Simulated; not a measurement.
**Zr2AlN: one candidate of a structure search**

Aim: relax a trial structure of Zr2AlN and see where it ends.

Method: DFT PBE, scalar-relativistic, plane waves, PAW.

1 further run of the same task is left out (it didn't finish).

## 1. The structure to begin with

The structure is monoclinic, space group C2 (No. 5). The conventional cell has a = 4.540 Å, b = 4.247 Å, c = 6.545 Å, α = 90.00°, β = 101.13°, γ = 90.00°. Around Zr (site symmetry 1) lie 1 Al at 2.21 Å and 1 N at 2.23 Å. Al (site symmetry 2) has 1 N at 1.66 Å as nearest neighbours. N (site symmetry 2) has 3 Al at 1.66 to 2.32 Å and 2 Zr at 2.23 Å as nearest neighbours.

Coordinates:

```cif
data_structure
_symmetry_space_group_name_H-M 'P 1'
_symmetry_Int_Tables_number 1
_cell_length_a 3.1083
_cell_length_b 3.1083
_cell_length_c 6.5452
_cell_angle_alpha 98.105
_cell_angle_beta 98.105
_cell_angle_gamma 86.185
_cell_volume 61.91
loop_
_atom_site_label
_atom_site_type_symbol
_atom_site_fract_x
_atom_site_fract_y
_atom_site_fract_z
_atom_site_occupancy
Zr1 Zr 0.48668 0.72603 0.70757 1
Zr2 Zr 0.27397 0.51332 0.29243 1
Al1 Al 0.57034 0.42966 0.00000 1
N1 N 0.17870 0.82130 0.00000 1
```

Recipe of the guess: random cell by space group and Wyckoff sites (C2, No. 5). Its size is a rough estimate.

## 2. Probe: one point on a coarse mesh

input.yaml

```yaml
crystal:
  lattice:
    - [2.2698229, -2.12351757, 0.0]
    - [2.2698229, 2.12351757, 0.0]
    - [-1.26367302, 0.0, 6.42208189]
  atoms:
    - { symbol: Zr, position: [0.4866809, 0.7260332, 0.70757461] }
    - { symbol: Zr, position: [0.2739668, 0.5133191, 0.29242539] }
    - { symbol: Al, position: [0.5703364, 0.4296636, 0.0] }
    - { symbol: "N", position: [0.17869768, 0.82130232, 0.0] }
basis:
  ecutwfc: 420
kpoints:
  mp_grid: { grid: [6, 6, 4] }
hamiltonian:
  xc: pbe
scf:
  occupations: { method: gaussian, width: 0.1 }
  lower_state_search: "off"
output:
  forces: true
  stress: true
  eigenvalues: true
```

Started as:

```
$ dft run input.yaml --threads 1 --pin off --max-ram 2560MiB --backend cpu --events-out ev --progress --plain --runs-dir out
```

Output, shortened:

```text
Warning: RAYON_NUM_THREADS=1 ignored (pool sized by the plan → 1); use --threads N
[...]
Pseudopotentials: kind: paw
Pseudopotential: Zr, paw, valence charge 12, recommended cutoff 420 eV (normal), Zr.paw
Pseudopotential: Al, paw, valence charge 3, recommended cutoff 420 eV (normal), Al.paw
Pseudopotential: N, paw, valence charge 5, recommended cutoff 420 eV (normal), N.paw
Functional definition: PBE
[...]
Crystal: 4 atoms, lattice volume = 61.909 Å³
Basis set: ecut = 420 eV, 1199 PW (Γ), exchange–correlation on 48×48×90 points (8 copies of the dense FFT grid, shifted against one another)
Bands: 20, of which v1, the nominal top of the filled ones, is band 16 counted from 1 (15 counted from 0)
Symmetry: 2 space group operations
[...]
Entropy (-TS):   -0.019823 eV (-4.956 meV/atom)
Fermi energy:    13.570742 eV
[...]
--- Forces (eV/Å), atoms counted from 1 ---
  atom   1  Zr     3.17365742     1.79146127    -4.64766739
  atom   2  Zr    -3.17365742     1.79146127     4.64766739
  atom   3  Al     0.00000000    -8.95470876     0.00000000
  atom   4  N      0.00000000     5.37178197     0.00000000
[...]
--- Stress (GPa, compression-positive) ---
        5.047253       0.000000     -21.942034
        0.000000      28.179720      -0.000000
      -21.942023      -0.000000      63.683646
  P = ⅓ Tr σ = 32.3035 GPa (323.035 kbar)
--- Band table (eV; the first three rows and the last of 47) ---
  k-point 0: bands = ["-34.8627", "-34.7032", "-13.9047", "-12.8097", "-12.5789", "-12.4871", "-12.4420", "-12.4342", "-2.6138", "8.1917", "8.7588", "9.6749", "9.7490", "11.2931", "11.7204", "13.0447", "13.1822", "14.4545", "15.7655", "16.3348"]
[...]
```

Run time: 4.8 s. Hardware: 1 thread of Arm Neoverse V2, shared host; peak memory 0.35 GiB.

From the probe: pressure 32.3 GPa, largest force 8.95 eV/Å, gap on this mesh none (metal). A cheap, loose relaxation comes first.

(Continued in part 2 of 3.)
